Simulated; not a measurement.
# AlAs (singlet): trial inputs and their diagnosis at distance Al1–As2 = 4.714 Å

2 inputs are run for AlAs (singlet) as typed; the log has to tell whether the result can be used and what must change.

The runs use an electronic-structure code, Gaussian basis; the settings change from run to run.

30 further runs of the same task are left out: 6 for a known fault of the program, 20 that didn't finish, 4 set aside as unsound or not needed.

## (1) What is computed

The geometry derives from a PBE0/def2-TZVP stationary point (not a proven minimum). One bond is set to the value named and the two fragments are kept rigid. No spin-orbit coupling is included. 

2 atoms, charge 0, spin multiplicity 1.

Atoms are counted from 1 here; the program's logs count them from 0.

No contacts short enough for the rule that draws bonds.

## (2) Attempt 1

in.yaml

```yaml
crystal:
  periodic: [false, false, false]
  atoms:
    - {symbol: Al, position_ang: [0.000000, 0.000000, 0.000000]}
    - {symbol: As, position_ang: [0.000000, 0.000000, 4.714000]}
basis:
  gaussian: {orbitals: cc-pVDZ}
magnetization: {spin_polarized: false, initial_magnetization: 1}
correlation: {active_space: {window: {electrons: 2, orbitals: 5}, fixed_orbitals: true}}
output: {forces: true}
```

Command:

```sh
$ dft run in.yaml --threads 1 --pin off --events-out ev --progress --plain --max-ram 2393MiB
```

What it wrote:

```text
Error: a molecule whose nuclei and cores have a total charge of 46 cannot have a net charge of 0 together with 1 unpaired electrons
```

It took 0.03 s on 1 thread of Arm Neoverse V1, shared host.

**Diagnosis.** The run was refused. The number of unpaired electrons doesn't fit the electron count. To mend it, make charge and initial_magnetization agree.

## (3) Attempt 2

in.yaml

```yaml
crystal:
  periodic: [false, false, false]
  atoms:
    - {symbol: Al, position_ang: [0.000000, 0.000000, 0.000000]}
    - {symbol: As, position_ang: [0.000000, 0.000000, 4.714000]}
basis:
  gaussian: {orbitals: cc-pVDZ}
correlation: {method: fic_mrcisd_q, electrons: all, active_space: {window: {electrons: 2, orbitals: 2}, states: [{multiplicity: 1, weights: [1, 1]}], root: 2}}
scf: {lower_state_search: light}
```

The command is unchanged.

What it wrote:

```text
Error: the active space averages no state 2, counted from zero
```

Wall time 0.03 s (1 thread of Arm Neoverse V1, shared host).

What is wrong: The run was refused. The root asked for lies beyond the states averaged. To mend it, average more states or name a lower root.

## (4) How the runs ended

```tsv
attempt	level	ended	cause	time
1	CASCI(2,5)/cc-pVDZ	refused	the number of unpaired electrons doesn't fit the electron count	0.03 s
2	MRCISD+Q(2,2)/cc-pVDZ	refused	the root asked for lies beyond the states averaged	0.03 s
```

2 refused.
